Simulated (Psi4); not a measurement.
# SiHBr (SMILES [SiH]Br): B3LYP/6-31G(d) (spherical functions)

What is the vertical ionisation energy of SiHBr at B3LYP/6-31G* (spherical functions)? 

The calculation is run with Psi4 1.11.

## Step 1: The system as given

SiHBr: 3 atoms, total charge 0, spin state singlet. As SMILES, `[SiH]Br`. Geometry: relaxed at PBE0-D4/def2-TZVP.

Bond lengths: Si1–Br2 2.245 Å, Si1–H3 1.527 Å. Angles: Br2–Si1–H3 94.0°.

## Step 2: Energy and forces at B3LYP/6-31G(d) (spherical functions)

Input file input.inp:

```
memory 1.6 GB

molecule mol {
  0 1
  Si
  Br 1 2.244791
  H 1 1.527153 2 93.97501
  symmetry c1
  no_reorient
  no_com
}

set basis 6-31G*
set puream true
set e_convergence 1e-09
set d_convergence 1e-08
set scf_type pk
set dft_radial_points 99
set dft_spherical_points 590

gradient("b3lyp")
```

Launch:

```console
$ psi4 input.inp input.out -n 1
```

input.out:

```text
[...]
  Running in c1 symmetry.
[...]
  Nuclear repulsion =  126.973573387480513
[...]
  Multiplicity = 1
[...]
  Nalpha       = 25
  Nbeta        = 25
[...]
    Number of basis functions: 52
[...]
   @RKS iter   1: -2863.64544585013437   -1.42448e+00   2.80667e-02 ADIIS/DIIS
[...]
   @RKS iter  11: -2863.95534324926939   -1.36424e-12   5.30439e-09 DIIS
[...]
    Orbital Energies [Eh]
    ---------------------
    Doubly Occupied:
       1A   -482.818835     2A    -66.172978     3A    -62.515227
       4A    -56.333043     5A    -56.332125     6A    -56.330903
       7A     -8.712359     8A     -6.537914     9A     -6.533732
      10A     -6.529679    11A     -5.328813    12A     -3.690368
      13A     -3.686202    14A     -3.681024    15A     -2.633346
      16A     -2.632524    17A     -2.629356    18A     -2.626013
      19A     -2.625556    20A     -0.786045    21A     -0.509106
      22A     -0.366400    23A     -0.323095    24A     -0.316643
      25A     -0.248669
[...]
  @RKS Final Energy: -2863.95534324926939
   => Energetics <=
    Nuclear Repulsion Energy =            126.9735733874805135
    One-Electron Energy =               -4236.3475780927201413
    Two-Electron Energy =                1335.9794935109603102
    DFT Exchange-Correlation Energy =     -90.5608320549894188
    Empirical Dispersion Energy =           0.0000000000000000
    VV10 Nonlocal Energy =                  0.0000000000000000
    Total Energy =                      -2863.9553432492689353
[...]
 Multipole Moments:
 ------------------------------------------------------------------------------------
     Multipole            Electronic (a.u.)      Nuclear  (a.u.)        Total (a.u.)
 ------------------------------------------------------------------------------------
 L = 1.  Multiply by 2.5417464519 to convert [e a0] to [Debye]
 Dipole X            :          1.3820306           -1.5344713           -0.1524407
 Dipole Y            :         -6.2922771            6.7627357            0.4704586
 Dipole Z            :          0.0000000            0.0000000            0.0000000
 Magnitude           :                                                    0.4945396
[...]
  -Total Gradient:
     Atom            X                  Y                   Z
    ------   -----------------  -----------------  -----------------
       1       -0.000581807644    -0.007878463050    -0.000000000000
       2       -0.000550203567     0.008771135325     0.000000000000
       3        0.001132498868    -0.000890969891     0.000000000000
[...]
```

It took 12 s on 1 thread of Intel Xeon Platinum 8259CL at 2.50GHz (Skylake/Cascade Lake), shared host; peak memory 0.42 GiB.

## Step 3: The doublet cation, same level

Input file input.json:

```json
{
  "schema_name": "qcschema_input",
  "schema_version": 1,
  "molecule": {
    "schema_name": "qcschema_molecule",
    "schema_version": 2,
    "symbols": ["Si", "Br", "H"],
    "geometry": [-1.18051191, 0.98624806, -0.55954791, 2.53393376, 0.75872504, 1.47663199, -1.37401987, -1.86761633, -0.94221745],
    "molecular_charge": 1,
    "molecular_multiplicity": 2,
    "fix_symmetry": "c1",
    "fix_com": true,
    "fix_orientation": true
  },
  "driver": "gradient",
  "model": {
    "method": "b3lyp",
    "basis": "6-31G*"
  },
  "keywords": {
    "reference": "uks",
    "puream": true,
    "e_convergence": 1e-09,
    "d_convergence": 1e-08,
    "scf_type": "pk",
    "dft_radial_points": 99,
    "dft_spherical_points": 590,
    "maxiter": 200,
    "scf_properties": ["MULLIKEN_CHARGES", "QUADRUPOLE", "LOWDIN_CHARGES"]
  }
}
```

Launch:

```console
$ psi4 --qcschema input.json -n 1 --memory 1600MB
```

stdout, cut to the lines that bear on the results:

```text
[...]
  Running in c1 symmetry.
[...]
  Nuclear repulsion =  126.973584238758733
[...]
  Multiplicity = 2
[...]
  Nalpha       = 25
  Nbeta        = 24
[...]
    Number of basis functions: 52
[...]
   @UKS iter   1: -2863.30203265507726   -1.08106e+00   2.78788e-02 ADIIS/DIIS
[...]
   @UKS iter  14: -2863.61424632873923   -1.81899e-12   4.15527e-09 DIIS
[...]
   @S^2 Observed:                7.560953176E-01
[...]
  @UKS Final Energy: -2863.61424632873923
   => Energetics <=
    Nuclear Repulsion Energy =            126.9735842387587326
    One-Electron Energy =               -4223.1117738028715394
    Two-Electron Energy =                1322.8334653263261771
    DFT Exchange-Correlation Energy =     -90.3095220909528393
    Empirical Dispersion Energy =           0.0000000000000000
    VV10 Nonlocal Energy =                  0.0000000000000000
    Total Energy =                      -2863.6142463287387727
[...]
 Multipole Moments:
 ------------------------------------------------------------------------------------
     Multipole            Electronic (a.u.)      Nuclear  (a.u.)        Total (a.u.)
 ------------------------------------------------------------------------------------
 L = 1.  Multiply by 2.5417464519 to convert [e a0] to [Debye]
 Dipole X            :        -71.2316614           70.7864950           -0.4451664
 Dipole Y            :        -37.7792124           38.4952329            0.7160205
 Dipole Z            :        -43.0844130           42.9062315           -0.1781815
 Magnitude           :                                                    0.8617465
 L = 2.  Multiply by 1.3450342976 to convert [e a0^2] to [Debye ang]
 Quadrupole XX       :       -262.4081474          246.1271583          -16.2809891
 Quadrupole XY       :        -54.0858745           53.5558206           -0.5300539
[...]
  Mulliken Charges: (a.u.)
   Center  Symbol    Alpha    Beta     Spin     Total
[...]
  -Total Gradient:
     Atom            X                  Y                   Z
    ------   -----------------  -----------------  -----------------
       1       -0.029654349515     0.011967854566    -0.015276089738
       2        0.020200280948    -0.008670566886     0.010355924819
       3        0.009452461108    -0.003296594795     0.004919341153
[...]
```

The result, in JSON:

```text
{
 "driver": "gradient",
 "model": {
  "method": "b3lyp",
  "basis": "6-31G*"
 },
 "success": true,
 "return_result": [-0.029654349514789347, 0.011967854566212077, -0.01527608973795036, 0.020200280947535537, -0.008670566886189123, 0.010355924819124743, 0.009452461108341217, -0.003296594794747587, 0.004919341152709268],
 "properties": {
  "calcinfo_nbasis": 52,
  "calcinfo_nmo": 52,
  "calcinfo_nalpha": 25,
  "calcinfo_nbeta": 24,
  "calcinfo_natom": 3,
  "nuclear_repulsion_energy": 126.97358423875873,
  "return_energy": -2863.6142463287392,
  "return_gradient": [-0.029654349514789347, 0.011967854566212077, -0.01527608973795036, 0.020200280947535537, -0.008670566886189123, 0.010355924819124743, 0.009452461108341217, -0.003296594794747587, 0.004919341152709268],
  "scf_one_electron_energy": -4223.1117738028715,
  "scf_two_electron_energy": 1322.8334653263262,
  "scf_xc_energy": -90.30952209095284,
  "scf_dipole_moment": [-0.4451663691375387, 0.7160204732474256, -0.17818152197431658],
  "scf_total_energy": -2863.6142463287392,
  "scf_total_gradient": [-0.029654349514789347, 0.011967854566212077, -0.01527608973795036, 0.020200280947535537, -0.008670566886189123, 0.010355924819124743, 0.009452461108341217, -0.003296594794747587, 0.004919341152709268],
  "scf_iterations": 14
 }
}
```

It took 16 s on 1 thread of Intel Xeon Platinum 8259CL at 2.50GHz (Skylake/Cascade Lake), shared host; peak memory 0.42 GiB.

## Step 4: Outcome

Level: B3LYP/6-31G* (spherical functions).

| quantity | value |
| --- | --- |
| singlet SiHBr: total energy | -2863.95534 Eh |
| singlet SiHBr: dipole moment | 1.26 D |
| singlet SiHBr: HOMO energy | -6.77 eV |
| singlet SiHBr: LUMO energy | -3.27 eV |
| singlet SiHBr: HOMO–LUMO gap | 3.50 eV |
| singlet SiHBr: largest force on an atom | 0.452 eV/Å |
| doublet cation: total energy | -2863.61425 Eh |
| doublet cation: HOMO energy (highest over α and β) | -14.33 eV |
| doublet cation: LUMO energy (lowest over α and β) | -11.79 eV |
| doublet cation: ⟨S²⟩ | 0.756 |
| doublet cation: largest force on an atom | 1.822 eV/Å |
| vertical ionisation energy (to the doublet cation) | 9.282 eV |

What this shows: The vertical ionisation energy comes to 9.28 eV (214 kcal/mol). The largest force (singlet SiHBr) is 0.45 eV/Å: the shape isn't a stationary point for this species at this level. −ε(HOMO) before ionisation, 6.77 eV, is 2.52 eV below this ionisation energy.
